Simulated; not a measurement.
# PdWSe4: what a guessed cell relaxes into, part 2 of 4

Where does this trial cell of PdWSe4 go when cell and atoms are let free?

DFT PBE, scalar-relativistic, plane waves, PAW. The steps go on from the part before.

### Step 4. Rough relaxation on the coarse mesh

The input, input.yaml:

```yaml
crystal:
  lattice:
    - [0.0, 4.46302764, 4.46302764]
    - [4.46302764, 0.0, 4.46302764]
    - [4.46302764, 4.46302764, 0.0]
  atoms:
    - { symbol: Pd, position: [0.25, 0.25, 0.25] }
    - { symbol: W, position: [0.5, 0.5, 0.5] }
    - { symbol: Se, position: [0.37699822, 0.37699822, 0.37699822] }
    - { symbol: Se, position: [0.37699822, 0.37699822, 0.86900535] }
    - { symbol: Se, position: [0.37699822, 0.86900535, 0.37699822] }
    - { symbol: Se, position: [0.86900535, 0.37699822, 0.37699822] }
basis:
  ecutwfc: 420
kpoints:
  mp_grid: { grid: [4, 4, 4] }
hamiltonian:
  xc: pbe
scf:
  occupations: { method: gaussian, width: 0.1 }
  lower_state_search: "off"
output:
  forces: true
  stress: true
  eigenvalues: true
relax:
  adjacent_minimum: "off"
  f_tol: 0.04
  max_steps: 70
  cell: { stress_tol: 0.4 }
```

Run with:

```bash
$ dft run input.yaml --threads 1 --pin off --max-ram 2560MiB --backend cpu --events-out ev --progress --plain --runs-dir out
```

What it wrote:

```text
Warning: RAYON_NUM_THREADS=1 ignored (pool sized by the plan → 1); use --threads N
Engine: dft, x86_64-unknown-linux-gnu
Pseudopotentials: kind: paw
Pseudopotential: Pd, paw, valence charge 18, recommended cutoff 420 eV (normal), Pd.paw
Pseudopotential: W, paw, valence charge 14, recommended cutoff 420 eV (normal), W.paw
Pseudopotential: Se, paw, valence charge 16, recommended cutoff 420 eV (normal), Se.paw
Functional definition: PBE
  parameter kappa = 0.804
  parameter beta = 0.06672455060314922
  exchange = pbe_x(kappa = kappa, mu = beta*pi^2/3)
  correlation = pbe_c(beta = beta)
Crystal: 6 atoms, lattice volume = 177.795 Å³
Basis set: ecut = 420 eV, 3479 PW (Γ), exchange–correlation on 90×90×90 points (8 copies of the dense FFT grid, shifted against one another)
Bands: 58, of which v1, the nominal top of the filled ones, is band 48 counted from 1 (47 counted from 0)
Symmetry: 24 space group operations
Space group: F-43m (ITA 216), of the structure as read, at distance tolerance 5.6e-5 Å
k-points: 8 of 64 (time reversal used)
Non-local potential: Pd, projectors of the file, l = 0: 2, l = 1: 2, l = 2: 2, l = 3: 1
Non-local potential: W, projectors of the file, l = 0: 3, l = 1: 2, l = 2: 2, l = 3: 1
Non-local potential: Se, projectors of the file, l = 0: 2, l = 1: 2, l = 2: 3, l = 3: 1
PAW form: soft (Blöchl's): semilocal exchange-correlation on the pseudo side does not see the compensation charge
PAW one-centre angular grid: Pd, 590 points (default); XC on 64 Gauss nodes
PAW one-centre angular grid: W, 590 points (default); XC on 64 Gauss nodes
PAW one-centre angular grid: Se, 590 points (default); XC on 64 Gauss nodes
Initial density: superposition of atomic densities (neutral atoms: chi_scale 0, normalization atom), corrected by the library's trained network
Initial wavefunctions: pseudopotential atomic-orbital guess
Functional: x = pbe(κ = 0.804, μ = 0.2195149727645171), c = pbe(β = 0.06672455060314922)
SCF iter   1: F=—  HF=-39210.012817 eV  |F-HF|=—  |Δ(HF+E_count)|=         —  Δρ=1.54e-2  dr2=7.45e-1  ethr=1.77e-3  ⟨swp⟩=6.9  Hψ=1803  notcnv=0  defer=5
preconditioner: auto → LDOS  [insulator: Δε(μ)=0.128 eV  Ē_g=11.012 eV  σ=0.100 eV  W_gap=0.63  n_scr=58 (ndim 8)  ℏωp=17.6 eV  f_vac=0.383  D(μ)=5.67/eV (n_scr^D=50)  ε∞_Penn≈3.6  β→1.0]
SCF iter   2: F=—  HF=-39209.941260 eV  |F-HF|=—  |Δ(HF+E_count)|=   7.16e-2  Δρ=5.64e-3  dr2=1.15e-1  ethr=7.76e-4  ⟨swp⟩=2.9  Hψ=689  notcnv=0  defer=20
SCF iter   3: F=—  HF=-39209.931568 eV  |F-HF|=—  |Δ(HF+E_count)|=   9.69e-3  Δρ=4.81e-3  dr2=4.88e-2  ethr=1.20e-4  ⟨swp⟩=2.0  Hψ=580  notcnv=0  defer=20
SCF iter   4: F=—  HF=-39209.924583 eV  |F-HF|=—  |Δ(HF+E_count)|=   6.99e-3  Δρ=1.66e-3  dr2=1.28e-2  ethr=5.08e-5  ⟨swp⟩=2.0  Hψ=814  notcnv=0  defer=20
SCF iter   5: F=—  HF=-39209.922167 eV  |F-HF|=—  |Δ(HF+E_count)|=   2.42e-3  Δρ=7.36e-4  dr2=1.23e-3  ethr=1.34e-5  ⟨swp⟩=2.0  Hψ=575  notcnv=0  defer=20
SCF iter   6: F=—  HF=-39209.921973 eV  |F-HF|=—  |Δ(HF+E_count)|=   1.94e-4  Δρ=1.10e-4  dr2=2.21e-5  ethr=1.29e-6  ⟨swp⟩=2.0  Hψ=619  notcnv=0  defer=20
SCF iter   7: F=—  HF=-39209.922080 eV  |F-HF|=—  |Δ(HF+E_count)|=   1.06e-4  Δρ=2.05e-5  dr2=6.35e-7  ethr=2.30e-8  ⟨swp⟩=2.0  Hψ=833  notcnv=0  defer=20
SCF iter   8: F=-39209.922079 eV  HF=-39209.922079 eV  |F-HF|=3.54e-8  |Δ(HF+E_count)|=   5.17e-7  Δρ=4.98e-6  dr2=3.33e-8  ethr=1.04e-10  ⟨swp⟩=12.1  Hψ=2330  notcnv=0
SCF 1 converged in 8 iterations: F = -39209.922079 eV  dr2 = 3.33e-8
relax step   1: F+E_penalty+E_count = -39209.92207907 eV  Δ(F+E_penalty+E_count) = +0.000e0 eV  max|allowed force component| = 4.276e0 eV/Å  Δτ_max = 0.0000 Å  P = +83.035 GPa  Ω = 177.795 Å³  (8 SCF iters, dr2 threshold 1.00e-7 eV, accepted)
Crystal: 6 atoms, lattice volume = 205.130 Å³
Basis set: ecut = 420 eV, 4015 PW (Γ), exchange–correlation on 90×90×90 points (8 copies of the dense FFT grid, shifted against one another)
Initial density: handed on by an earlier stage of this run
Initial wavefunctions: those handed on with the density
SCF iter   1: F=—  HF=-39221.893810 eV  |F-HF|=—  |Δ(HF+E_count)|=         —  Δρ=2.73e-2  dr2=5.09e0  ethr=3.10e-3  ⟨swp⟩=5.4  Hψ=1894  notcnv=0  defer=3
preconditioner: auto → LDOS  [insulator: Δε(μ)=0.116 eV  Ē_g=10.440 eV  σ=0.100 eV  W_gap=0.53  n_scr=58 (ndim 8)  ℏωp=16.4 eV  f_vac=0.437  D(μ)=5.89/eV (n_scr^D=50)  ε∞_Penn≈3.5  β→1.0]
SCF iter   2: F=—  HF=-39221.042617 eV  |F-HF|=—  |Δ(HF+E_count)|=   8.51e-1  Δρ=1.28e-2  dr2=2.26e-1  ethr=3.10e-3  ⟨swp⟩=3.2  Hψ=765  notcnv=0  defer=25
SCF iter   3: F=—  HF=-39221.058956 eV  |F-HF|=—  |Δ(HF+E_count)|=   1.63e-2  Δρ=4.44e-3  dr2=1.10e-1  ethr=2.36e-4  ⟨swp⟩=2.2  Hψ=873  notcnv=0  defer=25
SCF iter   4: F=—  HF=-39221.043243 eV  |F-HF|=—  |Δ(HF+E_count)|=   1.57e-2  Δρ=3.88e-3  dr2=5.97e-2  ethr=1.14e-4  ⟨swp⟩=2.2  Hψ=812  notcnv=0  defer=25
SCF iter   5: F=—  HF=-39221.037221 eV  |F-HF|=—  |Δ(HF+E_count)|=   6.02e-3  Δρ=2.62e-3  dr2=2.33e-2  ethr=6.22e-5  ⟨swp⟩=1.2  Hψ=444  notcnv=0  defer=25
SCF iter   6: F=—  HF=-39221.033452 eV  |F-HF|=—  |Δ(HF+E_count)|=   3.77e-3  Δρ=4.37e-4  dr2=6.23e-4  ethr=2.43e-5  ⟨swp⟩=2.8  Hψ=834  notcnv=0  defer=25
SCF iter   7: F=—  HF=-39221.033124 eV  |F-HF|=—  |Δ(HF+E_count)|=   3.28e-4  Δρ=1.07e-4  dr2=1.76e-5  ethr=6.49e-7  ⟨swp⟩=2.0  Hψ=902  notcnv=0  defer=25
SCF iter   8: F=—  HF=-39221.033254 eV  |F-HF|=—  |Δ(HF+E_count)|=   1.30e-4  Δρ=2.67e-5  dr2=2.15e-6  ethr=1.84e-8  ⟨swp⟩=2.0  Hψ=807  notcnv=0  defer=25
SCF iter   9: F=-39221.033254 eV  HF=-39221.033254 eV  |F-HF|=8.79e-8  |Δ(HF+E_count)|=   6.80e-7  Δρ=8.00e-6  dr2=2.25e-7  ethr=6.25e-10  ⟨swp⟩=12.6  Hψ=2668  notcnv=0
SCF 2 converged in 9 iterations: F = -39221.033254 eV  dr2 = 2.25e-7
relax step   2: F+E_penalty+E_count = -39221.03325426 eV  Δ(F+E_penalty+E_count) = -1.111e1 eV  max|allowed force component| = 1.719e0 eV/Å  Δτ_max = 0.0658 Å  P = +45.907 GPa  Ω = 205.130 Å³  energy of the carried Pulay correction = -9.472e-3 eV  (9 SCF iters, dr2 threshold 6.00e-7 eV, accepted)
Crystal: 6 atoms, lattice volume = 235.222 Å³
Basis set: ecut = 420 eV, 4645 PW (Γ), exchange–correlation on 90×90×90 points (8 copies of the dense FFT grid, shifted against one another)
iter 1 solved again at ethr=2.02e-3 eV; its pass at ethr=3.10e-3 eV (dr2=1.94e0 eV) is discarded
SCF iter   1: F=—  HF=-39227.815236 eV  |F-HF|=—  |Δ(HF+E_count)|=         —  Δρ=1.55e-2  dr2=1.94e0  ethr=2.02e-3  ⟨swp⟩=1.8  Hψ=2548  notcnv=0
preconditioner: auto → LDOS  [metal: Δε(μ)=0.037 eV  Ē_g=9.692 eV  σ=0.100 eV  W_gap=0.20  n_scr=58 (ndim 8)  ℏωp=15.3 eV  f_vac=0.457  D(μ)=10.45/eV (n_scr^D=88)  β→1.0]
SCF iter   2: F=—  HF=-39227.606413 eV  |F-HF|=—  |Δ(HF+E_count)|=   2.09e-1  Δρ=1.37e-2  dr2=5.07e-1  ethr=2.02e-3  ⟨swp⟩=3.1  Hψ=946  notcnv=0
SCF iter   3: F=—  HF=-39227.572362 eV  |F-HF|=—  |Δ(HF+E_count)|=   3.41e-2  Δρ=7.64e-3  dr2=3.36e-1  ethr=5.28e-4  ⟨swp⟩=2.0  Hψ=938  notcnv=0  defer=22
SCF iter   4: F=—  HF=-39227.533236 eV  |F-HF|=—  |Δ(HF+E_count)|=   3.91e-2  Δρ=6.21e-3  dr2=1.68e-1  ethr=3.50e-4  ⟨swp⟩=2.6  Hψ=798  notcnv=0  defer=22
SCF iter   5: F=—  HF=-39227.509700 eV  |F-HF|=—  |Δ(HF+E_count)|=   2.35e-2  Δρ=2.19e-3  dr2=1.89e-2  ethr=1.75e-4  ⟨swp⟩=2.0  Hψ=535  notcnv=0  defer=22
SCF iter   6: F=—  HF=-39227.507488 eV  |F-HF|=—  |Δ(HF+E_count)|=   2.21e-3  Δρ=3.74e-4  dr2=3.89e-4  ethr=1.97e-5  ⟨swp⟩=2.0  Hψ=932  notcnv=0  defer=24
SCF iter   7: F=—  HF=-39227.507165 eV  |F-HF|=—  |Δ(HF+E_count)|=   3.23e-4  Δρ=1.10e-4  dr2=4.09e-5  ethr=4.05e-7  ⟨swp⟩=2.0  Hψ=824  notcnv=0  defer=24
SCF iter   8: F=—  HF=-39227.507171 eV  |F-HF|=—  |Δ(HF+E_count)|=   6.11e-6  Δρ=2.47e-5  dr2=2.38e-6  ethr=4.26e-8  ⟨swp⟩=2.0  Hψ=708  notcnv=0  defer=24
SCF iter   9: F=-39227.507171 eV  HF=-39227.507172 eV  |F-HF|=1.22e-7  |Δ(HF+E_count)|=   4.75e-7  Δρ=8.96e-6  dr2=2.97e-7  ethr=6.25e-10  ⟨swp⟩=11.9  Hψ=2616  notcnv=0
SCF 3 converged in 9 iterations: F = -39227.507171 eV  dr2 = 2.97e-7
relax step   3: F+E_penalty+E_count = -39227.50717140 eV  Δ(F+E_penalty+E_count) = -6.474e0 eV  max|allowed force component| = 8.596e-1 eV/Å  Δτ_max = 0.0489 Å  P = +24.439 GPa  Ω = 235.222 Å³  energy of the carried Pulay correction = -1.846e-2 eV  (9 SCF iters, dr2 threshold 6.00e-7 eV, accepted)
[... from here on, the SCF cycles and remarks between the steps are left out ...]
relax step   4: F+E_penalty+E_count = -39230.93431516 eV  Δ(F+E_penalty+E_count) = -3.427e0 eV  max|allowed force component| = 1.705e-1 eV/Å  Δτ_max = 0.0008 Å  P = +10.404 GPa  Ω = 267.971 Å³  energy of the carried Pulay correction = -2.690e-2 eV  (10 SCF iters, dr2 threshold 6.00e-7 eV, accepted)
relax step   5: F+E_penalty+E_count = -39232.07598260 eV  Δ(F+E_penalty+E_count) = -1.142e0 eV  max|allowed force component| = 1.616e-1 eV/Å  Δτ_max = 0.0069 Å  P = +1.869 GPa  Ω = 299.206 Å³  energy of the carried Pulay correction = -3.390e-2 eV  (9 SCF iters, dr2 threshold 6.00e-7 eV, accepted)
relax step   6: F+E_penalty+E_count = -39232.13155468 eV  Δ(F+E_penalty+E_count) = -5.557e-2 eV  max|allowed force component| = 1.481e-1 eV/Å  Δτ_max = 0.0057 Å  P = +0.073 GPa  Ω = 307.546 Å³  energy of the carried Pulay correction = -3.562e-2 eV  (8 SCF iters, dr2 threshold 6.00e-7 eV, accepted)
relax step   7: F+E_penalty+E_count = -39232.13444125 eV  Δ(F+E_penalty+E_count) = -2.887e-3 eV  max|allowed force component| = 8.445e-2 eV/Å  Δτ_max = 0.0032 Å  P = -0.069 GPa  Ω = 308.505 Å³  energy of the carried Pulay correction = -3.582e-2 eV  (6 SCF iters, dr2 threshold 6.00e-7 eV, accepted)
relax step   8: F+E_penalty+E_count = -39232.13561834 eV  Δ(F+E_penalty+E_count) = -1.177e-3 eV  max|allowed force component| = 4.304e-3 eV/Å  Δτ_max = 0.0036 Å  P = +0.003 GPa  Ω = 308.552 Å³  energy of the carried Pulay correction = -3.583e-2 eV  (6 SCF iters, dr2 threshold 4.46e-7 eV, accepted)
relax step   9: F+E_penalty+E_count = -39232.72320121 eV  Δ(F+E_penalty+E_count) = -5.876e-1 eV  max|allowed force component| = 1.516e-2 eV/Å  Δτ_max = 0.0000 Å  P = +2.960 GPa  Ω = 308.552 Å³  stress off target by 2.96e0 GPa  SCF on the basis re-selected at this cell (its energy is not comparable with the rows above)  (10 SCF iters)
relax step  10: F+E_penalty+E_count = -39232.92106409 eV  Δ(F+E_penalty+E_count) = -1.979e-1 eV  max|allowed force component| = 2.225e-2 eV/Å  Δτ_max = 0.0119 Å  P = +1.168 GPa  Ω = 324.215 Å³  energy of the carried Pulay correction = -1.255e-3 eV  (9 SCF iters, dr2 threshold 6.00e-7 eV, accepted)
relax step  11: F+E_penalty+E_count = -39232.96526634 eV  Δ(F+E_penalty+E_count) = -4.420e-2 eV  max|allowed force component| = 3.849e-2 eV/Å  Δτ_max = 0.0202 Å  P = -0.247 GPa  Ω = 342.985 Å³  energy of the carried Pulay correction = -3.278e-3 eV  (9 SCF iters, dr2 threshold 6.00e-7 eV, accepted)
iter 1 solved again at ethr=4.17e-7 eV; its pass at ethr=3.10e-3 eV (dr2=4.00e-4 eV) is discarded
SCF iter   1: F=—  HF=-39232.912803 eV  |F-HF|=—  |Δ(HF+E_count)|=         —  Δρ=7.35e-4  dr2=9.28e-5  ethr=4.17e-7  ⟨swp⟩=2.9  Hψ=2838  notcnv=0
preconditioner: auto → LDOS  [metal: Δε(μ)=0.024 eV  Ē_g=7.855 eV  σ=0.100 eV  W_gap=0.14  n_scr=58 (ndim 8)  ℏωp=12.7 eV  f_vac=0.513  D(μ)=18.07/eV (n_scr^D=168)  β→1.0]
SCF iter   2: F=—  HF=-39232.967100 eV  |F-HF|=—  |Δ(HF+E_count)|=   5.43e-2  Δρ=4.59e-5  dr2=3.25e-5  ethr=9.67e-8  ⟨swp⟩=3.0  Hψ=815  notcnv=0
SCF iter   3: F=—  HF=-39232.967084 eV  |F-HF|=—  |Δ(HF+E_count)|=   1.57e-5  Δρ=3.27e-5  dr2=6.23e-6  ethr=3.38e-8  ⟨swp⟩=2.0  Hψ=603  notcnv=0
SCF iter   4: F=—  HF=-39232.967041 eV  |F-HF|=—  |Δ(HF+E_count)|=   4.30e-5  Δρ=1.24e-5  dr2=1.03e-6  ethr=6.49e-9  ⟨swp⟩=2.1  Hψ=840  notcnv=0
SCF iter   5: F=—  HF=-39232.967041 eV  |F-HF|=—  |Δ(HF+E_count)|=   7.24e-7  Δρ=5.73e-6  dr2=9.72e-8  ethr=1.07e-9  ⟨swp⟩=2.0  Hψ=816  notcnv=0
SCF iter   6: F=—  HF=-39232.967041 eV  |F-HF|=—  |Δ(HF+E_count)|=   7.43e-7  Δρ=1.55e-6  dr2=1.42e-8  ethr=1.01e-10  ⟨swp⟩=2.5  Hψ=628  notcnv=0
SCF iter   7: F=-39232.967041 eV  HF=-39232.967041 eV  |F-HF|=1.21e-9  |Δ(HF+E_count)|=   1.54e-9  Δρ=4.33e-7  dr2=1.26e-9  ethr=4.00e-12  ⟨swp⟩=8.1  Hψ=1763  notcnv=0
SCF 12 converged in 7 iterations: F = -39232.967041 eV  dr2 = 1.26e-9
relax step  12: F+E_penalty+E_count = -39232.96704126 eV  Δ(F+E_penalty+E_count) = -1.775e-3 eV  max|allowed force component| = 3.814e-2 eV/Å  Δτ_max = 0.0000 Å  P = -0.260 GPa  Ω = 342.985 Å³  stress off target by 2.60e-1 GPa  SCF on the basis re-selected at this cell (its energy is not comparable with the rows above)  (7 SCF iters)
basis re-selected at this cell: Δ(F+E_penalty+E_count) = -1.775e-3 eV, ΔP = -0.014 GPa vs the last step (what re-selecting the basis moved, of the pressure what is left beyond the Pulay correction that the steps carried, after the strain that the cell walked since its last selection, with what the two solves' SCF thresholds leave and, on support functions, any second-order correction that the steps lacked; it is no measure of the basis error at this ecutwfc). This SCF's stress stands 2.60e-1 GPa from its target on what of the cell is left free (relax.cell.stress_tol is 4.00e-1 GPa) and its largest allowed force component is 3.81e-2 eV/Å (relax.f_tol is 4.00e-2 eV/Å): within both
SCF converged after 7 iterations
Free energy (F): -39232.967041 eV
Harris-Foulkes:  -39232.967041 eV  (|F-HF|=1.21e-9)
Internal energy: -39232.877056 eV  (E = F + TS)
E sigma→0 (E₀):  -39232.922049 eV
Entropy (-TS):   -0.089986 eV (-14.998 meV/atom)
Fermi energy:    0.387722 eV
--- Per-component energies (eV) ---
  E_band       = -2860.733931
  E_kinetic    = 1429.171816
  E_local      = -23930.171965  (includes V_loc(G=0)·N_el)
  E_nonlocal   = -2161.087678
  E_hartree    = 11107.585000
  E_xc         = -844.518385
  E_vxc        = -832.122242  (∫ρ·V_xc dr)
  E_paw        = -19960.122753  (= ΣΔE_a)
  E_vpaw       = 418.310877  (= ΣTr[D̂ρ^β])
  E_aug_tail   = -0.002266  (compensation charges beyond the density's cutoff)
  E_ewald      = -4873.730826
  E_smearing   = -0.089986  (= −TS)
  E_closure    = -0.000000  (closes the sum)
  Σ components = -39232.967041   (vs F -39232.967041, Δ=0.00e0)
--- Forces (eV/Å), atoms counted from 1 ---
  atom   1  Pd     0.00000000     0.00000000    -0.00000000
  atom   2  W     -0.00000000     0.00000000    -0.00000000
  atom   3  Se    -0.03814000    -0.03814000    -0.03814000
  atom   4  Se     0.03814000     0.03814000    -0.03814000
  atom   5  Se     0.03814000    -0.03814000     0.03814000
  atom   6  Se    -0.03814000     0.03814000     0.03814000
  max |Σ_I F_I| component: 6.94e-17 eV/Å
--- Stress (GPa, compression-positive) ---
       -0.260433       0.000000      -0.000000
        0.000000      -0.260433       0.000000
       -0.000000       0.000000      -0.260433
  P = ⅓ Tr σ = -0.2604 GPa (-2.604 kbar)
--- Band table (eV; the first three rows and the last of 8) ---
  k-point 0: bands = ["-83.5921", "-73.7295", "-49.3494", "-49.3494", "-49.3494", "-46.7042", "-46.7042", "-46.7042", "-46.7000", "-46.6767", "-46.6767", "-46.6767", "-46.6767", "-46.6767", "-46.6761", "-46.6761", "-46.6761", "-46.6651", "-46.6651", "-46.6651", "-46.6651", "-46.6651", "-46.6650", "-46.6650", "-46.6650", "-38.0087", "-38.0087", "-38.0087", "-12.2299", "-11.6141", "-11.6141", "-11.6141", "-4.5586", "-3.5253", "-3.5253", "-3.5253", "-2.7835", "-2.7835", "-1.6985", "-1.6985", "-1.6985", "-1.3484", "-1.3484", "-0.7781", "-0.7781", "-0.7781", "0.1078", "0.1078", "0.1078", "2.4913", "2.4913", "4.0292", "4.0497", "4.0497", "4.0497", "5.0942", "6.8900", "6.8900"]
  k-point 1: bands = ["-83.5921", "-73.7295", "-49.3494", "-49.3494", "-49.3494", "-46.7051", "-46.7042", "-46.7042", "-46.6992", "-46.6767", "-46.6767", "-46.6767", "-46.6766", "-46.6766", "-46.6761", "-46.6761", "-46.6761", "-46.6651", "-46.6651", "-46.6651", "-46.6651", "-46.6651", "-46.6650", "-46.6650", "-46.6650", "-38.0087", "-38.0087", "-38.0087", "-12.1859", "-11.6710", "-11.6142", "-11.6142", "-4.4400", "-3.5754", "-3.5187", "-3.5187", "-2.7109", "-2.7109", "-1.9282", "-1.8990", "-1.8990", "-1.2505", "-1.2505", "-0.8662", "-0.8662", "-0.4720", "0.1090", "0.2851", "0.2851", "2.4517", "2.4517", "2.9347", "3.8872", "3.8872", "4.7271", "5.5705", "6.5459", "7.2127"]
  k-point 2: bands = ["-83.5921", "-73.7295", "-49.3494", "-49.3494", "-49.3494", "-46.7057", "-46.7042", "-46.7042", "-46.6985", "-46.6768", "-46.6768", "-46.6766", "-46.6766", "-46.6766", "-46.6761", "-46.6761", "-46.6761", "-46.6651", "-46.6651", "-46.6651", "-46.6651", "-46.6651", "-46.6650", "-46.6650", "-46.6650", "-38.0087", "-38.0087", "-38.0087", "-12.1298", "-11.7399", "-11.6143", "-11.6143", "-4.2945", "-3.6498", "-3.5126", "-3.5126", "-2.5993", "-2.5993", "-2.1051", "-2.1051", "-2.1036", "-1.1675", "-1.1675", "-0.9495", "-0.9495", "-0.1856", "0.1102", "0.4469", "0.4469", "2.3552", "2.4018", "2.4018", "3.7475", "3.7475", "5.1759", "5.9413", "6.0128", "7.7567"]
  k-point 7: bands = ["-83.5921", "-73.7295", "-49.3494", "-49.3494", "-49.3494", "-46.7061", "-46.7042", "-46.7042", "-46.6982", "-46.6768", "-46.6767", "-46.6767", "-46.6766", "-46.6765", "-46.6762", "-46.6761", "-46.6761", "-46.6651", "-46.6651", "-46.6651", "-46.6651", "-46.6651", "-46.6650", "-46.6650", "-46.6650", "-38.0087", "-38.0087", "-38.0087", "-12.0783", "-11.7995", "-11.6145", "-11.6145", "-4.1591", "-3.7552", "-3.4989", "-3.4979", "-2.5321", "-2.4479", "-2.3785", "-2.2610", "-1.7025", "-1.6734", "-1.2578", "-1.2287", "-0.3295", "-0.0973", "0.2924", "0.3660", "0.4652", "2.1109", "2.4764", "2.6335", "3.1406", "3.3644", "6.3841", "6.3993", "6.4411", "6.4687"]
--- Relaxed structure (10 steps of the walk, 10 accepted, 2 SCFs on fresh bases) ---
  F+E_penalty+E_count = -39232.96704126 eV   max|allowed force component| = 3.814e-2 eV/Å   (the final SCF, on the basis selected at the relaxed cell)
  cell:  # Å, volume = 342.9848 Å³
    - [-9.812490939466815e-35, 5.555821595850524, 5.555821595850525]
    - [5.555821595850524, -6.98671733071678e-34, 5.555821595850525]
    - [5.555821595850524, 5.555821595850524, 1.2116177098886055e-32]
  atoms:
    - { symbol: Pd, position: [0.25, 0.25, 0.24999999999999994] }
    - { symbol: W, position: [0.5, 0.5, 0.4999999999999999] }
    - { symbol: Se, position: [0.379284366708621, 0.379284366708621, 0.379284366708621] }
    - { symbol: Se, position: [0.379284366708621, 0.379284366708621, 0.8621468998741366] }
    - { symbol: Se, position: [0.3792843667086211, 0.8621468998741367, 0.37928436670862087] }
    - { symbol: Se, position: [0.8621468998741367, 0.3792843667086211, 0.37928436670862087] }
```

Run time: 3.8 min. Hardware: 1 thread of Intel Xeon at 2.50GHz (Skylake/Cascade Lake), shared host; peak memory 0.62 GiB.

The steps of the relaxation:

| step | energy from step 1 (eV/cell) | largest force component (eV/Å) | pressure (GPa) | volume (Å³) |
| --- | --- | --- | --- | --- |
| 1 | 0.0000 | 4.2760 | 83.03 | 177.79 |
| 2 | -11.1112 | 1.7190 | 45.91 | 205.13 |
| 3 | -17.5851 | 0.8596 | 24.44 | 235.22 |
| 4 | -21.0122 | 0.1705 | 10.40 | 267.97 |
| 5 | -22.1539 | 0.1616 | 1.87 | 299.21 |
| 6 | -22.2095 | 0.1481 | 0.07 | 307.55 |
| 7 | -22.2124 | 0.0844 | -0.07 | 308.50 |
| 8 | -22.2135 | 0.0043 | 0.00 | 308.55 |
| 9 | -22.8011 | 0.0152 | 2.96 | 308.55 |
| 10 | -22.9990 | 0.0223 | 1.17 | 324.21 |
| 11 | -23.0432 | 0.0385 | -0.25 | 342.98 |
| 12 | -23.0450 | 0.0381 | -0.26 | 342.98 |

Step 1 is the start. Steps 9, 12 each repeat the geometry before them on a plane-wave basis chosen anew, so the energy can jump there without any move.

Lengths and angles in the start's conventional setting:

|  | before | after | change |
| --- | --- | --- | --- |
| a (Å) | 8.926 | 11.112 | +24.5 % |
| b (Å) | 8.926 | 11.112 | +24.5 % |
| c (Å) | 8.926 | 11.112 | +24.5 % |
| volume (Å³/atom) | 29.63 | 57.16 | +92.9 % |
| shortest distance (Å) | 1.902 | 2.323 | +22.2 % |
| space group (0.01 Å) | F-43m | F-43m | same |

The run keeps the 24 symmetry operations of the start, so it could not have lowered the symmetry.

[end of part 2 of 4]
